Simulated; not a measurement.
# TmF: further runs on a relaxed guess

This session takes a relaxed cell of TmF and sets out to see whether it has a gap, which orbitals make up the states near it and how charge is shared.

Computed with an electronic-structure code (DFT PBE, scalar-relativistic, plane waves, PAW; 4f electrons in the core of a trivalent norm-conserving potential, unless a step's input says otherwise).

1 further run of the same task is left out (set aside as unsound or not needed). Runs told in other sessions of the task aren't counted.

### Step 1. The system as given

The structure is cubic, space group F-43m (No. 216). Conventional cell: a = 5.410 Å, b = 5.410 Å, c = 5.410 Å, α = 90.00°, β = 90.00°, γ = 90.00°. Around Tm (site symmetry -43m) lie 4 F at 2.34 Å. F (site symmetry -43m) is surrounded by 4 Tm at 2.34 Å.

As a file:

```
Tm F
1.0
     0.00000    2.70521    2.70521
     2.70521    0.00000    2.70521
     2.70521    2.70521    0.00000
Tm F
1 1
Direct
  0.00000 0.00000 0.00000
  0.75000 0.75000 0.75000
```

The cell was relaxed beforehand at this level, from a database cell with other species swapped in; it needn't be the stable form of this composition. At a tolerance of 0.02 Å it has space group F-43m (No. 216); it has 19.80 Å³/atom, an uncorrected energy of -2.25 eV/atom over the elements.

### Step 2. Static run: bands, density of states and charges

Input file input.yaml:

```yaml
crystal:
  lattice:
    - [0.0, 2.7052095757, 2.7052095757]
    - [2.7052095757, 0.0, 2.7052095757]
    - [2.7052095757, 2.7052095757, 0.0]
  atoms:
    - { symbol: Tm, position: [0.0, 0.0, 0.0] }
    - { symbol: F, position: [0.75, 0.75, 0.75] }
basis:
  ecutwfc: 690
kpoints:
  mp_grid: { grid: [12, 12, 12] }
  band_path:
    path:
      - [[0.0, 0.0, 0.0], [-0.5, -0.5, 0.0], [-0.375, -0.375, 0.25]]
      - [[-0.375, 0.0, 0.375], [0.0, 0.0, 0.0], [0.0, 0.0, 0.5], [-0.5, -0.25, 0.25], [-0.5, -0.5, 0.0]]
    npoints: 14
hamiltonian:
  xc: pbe
  pseudopotentials:
    kind: paw
    paw: { Tm: "pseudopotentials/pbe/nc/lanthanide_3plus/Tm.nc.paw" }
scf:
  occupations: { method: gaussian, width: 0.01 }
  n_extra_bands: 6
output:
  forces: true
  stress: true
  eigenvalues: true
  populations: true
  dos: { projected: true, de: 0.02, nscf_kmesh: { grid: [15, 15, 15] } }
  bader: true
```

Command:

```bash
$ dft run input.yaml --threads 1 --pin off --max-ram 2560MiB --backend cpu --events-out ev --progress --plain --runs-dir out
```

What it wrote:

```text
Error: output.bader: true with hamiltonian.pseudopotentials: <unaugmented record beside PAW files> — this reads the all-electron partial waves of every species, and a norm-conserving record has none; drop the request, or put every species on PAW files
```

Wall time 0.09 s (1 thread of Intel Xeon at 2.50GHz (Skylake/Cascade Lake), shared host); peak memory 0.073 GiB.

The input was turned down before any cycle.

### Step 3. Electronic structure at the relaxed geometry

input.yaml: that of step 2 with these lines changed.

```diff
@@ -12,7 +12,2 @@
   mp_grid: { grid: [12, 12, 12] }
-  band_path:
-    path:
-      - [[0.0, 0.0, 0.0], [-0.5, -0.5, 0.0], [-0.375, -0.375, 0.25]]
-      - [[-0.375, 0.0, 0.375], [0.0, 0.0, 0.0], [0.0, 0.0, 0.5], [-0.5, -0.25, 0.25], [-0.5, -0.5, 0.0]]
-    npoints: 14
 hamiltonian:
@@ -31,2 +26,6 @@
   dos: { projected: true, de: 0.02, nscf_kmesh: { grid: [15, 15, 15] } }
-  bader: true
+  bader: false
+  write_density: true
+  write_potential: true
+  elf: true
+  volumetric_format: npy
```

Command:

```bash
$ dft run input.yaml --threads 1 --pin off --max-ram 2560MiB --backend cpu --events-out ev --progress --plain --runs-dir out
```

What it wrote, shortened:

```text
Warning: RAYON_NUM_THREADS=1 ignored (pool sized by the plan → 1); use --threads N
Tm: read from a norm-conserving record beside PAW files; such a site has no one-centre terms, and under a hybrid no exact exchange with its core (scaled_semilocal), whatever hamiltonian.pseudopotentials.frozen_core_exchange says
scf.n_extra_bands = 6 over 9 filled bands (N_el = 18.0): the run solves 15 bands
[...]
Pseudopotentials: kind: paw
Pseudopotential: Tm, nc, valence charge 11, recommended cutoff 680.284656 eV (normal), <dir>
Pseudopotential: F, paw, valence charge 7, recommended cutoff 420 eV (normal), F.paw
Functional definition: PBE
[...]
Crystal: 2 atoms, lattice volume = 39.594 Å³
Basis set: ecut = 690 eV, 1639 PW (Γ), exchange–correlation on 72×72×72 points (8 copies of the dense FFT grid, shifted against one another)
Bands: 15, of which v1, the nominal top of the filled ones, is band 9 counted from 1 (8 counted from 0)
[...]
NSCF: frozen V_eff on 120 k-points
SCF converged after 8 iterations
Free energy (F): -2057.951047 eV
[...]
E sigma→0 (E₀):  -2057.951047 eV
Fermi energy:    9.745748 eV
[...]
--- Forces (eV/Å), atoms counted from 1 ---
  atom   1  Tm    -0.00000000     0.00000000     0.00000000
  atom   2  F     -0.00000000     0.00000000     0.00000000
[...]
--- Stress (GPa, compression-positive) ---
        0.003223      -0.000000      -0.000000
        0.000000       0.003223      -0.000000
       -0.000000      -0.000000       0.003223
  P = ⅓ Tr σ = 0.0032 GPa (0.032 kbar)
--- Band table (eV; the first three rows and the last of 72) ---
  k-point 0: bands = ["-43.9691", "-16.8020", "-16.6296", "-16.6296", "-16.6296", "1.3622", "1.3622", "1.3622", "6.5647", "12.6166", "12.6166", "13.4199", "13.4199", "13.4199", "20.8124"]
[...]
--- Löwdin populations: 2 sites ---
  site symbol       q [e]
     0     Tm     10.4884
     1      F      7.3779
  spilling = 0.007429 (of n_electrons = 18.000000)
```

Run time: 29 s. Hardware: 1 thread of Intel Xeon at 2.50GHz (Skylake/Cascade Lake), shared host; peak memory 0.41 GiB.

Site by site:

```tsv
atom	Löwdin electrons
Tm1	10.49
F2	7.38
```

Axes a, b and c in the maps are those of this run's conventional cell (a, b, c = 5.410, 5.410, 5.410 Å).

Density in a lattice plane of the grid's cell (edges 5.41 and 5.41 Å, at 0.000 of the third edge), which holds Tm.

Ten even steps from ' ' (0.04 e/Å³) to '@' (3.18 e/Å³):
```
##@@@@**::                              ::**@@@@
@@@@**--..                              ..--**@@
==--::..                                  ..::--
                                                
                                                
                                                
                  ..::--==--::..                
                ..--**@@@@@@**--..              
                ::**@@@@##@@@@**::              
                ::##@@**--**@@##::              
                ::**@@@@##@@@@**::              
                ..--**@@@@@@**--..              
                  ..::--==--::..                
                                                
                                                
                                                
==--::..                                  ..::--
@@@@**--..                              ..--**@@
##@@@@**::                              ::**@@@@
--**@@##::                              ::##@@**
```
Columns run along the first of these edges and rows up along the second, over one cell in 24 and 20 even steps from the bottom left corner. Atoms in the plane (fractional): Tm at (0.00, 0.00), Tm at (0.50, 0.50).

ELF in the same plane.

Ten even steps from '0' (0.03) to '9' (0.85):
```
369951000111111100015996
999730000111111100003799
886310001100000110001368
221000000000000000000012
000000100000000000000000
000000000012221000000000
000110001368886310000100
111100003799999730000111
111100015996369951000111
111100016982028961000111
111100015996369951000111
111100003799999730000111
000110001368886310001100
000000000012221000000000
000000000000000000100000
221000000000000000000012
886310000100000110001368
999730000111111100003799
369951000111111100015996
028961000111111100016982
```
Columns run along the first of these edges and rows up along the second, over one cell in 24 and 20 even steps from the bottom left corner. Atoms in the plane (fractional): Tm at (0.00, 0.00), Tm at (0.50, 0.50).

Both are smooth fields of the valence electrons: close to the nuclei they are not physical.

Maxima of ELF outside the ion cores: 0.99 between the atoms, 2.3 Å from Tm; 0.82 in the shell around F, 0.6 Å from F.

### Step 4. Summary of results

```
quantity    value
     gap  0.30 eV
```

What this shows: The gap is 0.30 eV. These runs have no spin-orbit coupling; with Tm it would split and shift bands. The lanthanide's 4f electrons sit in the core of its potential, so it is trivalent by construction and shows no f bands or moments.
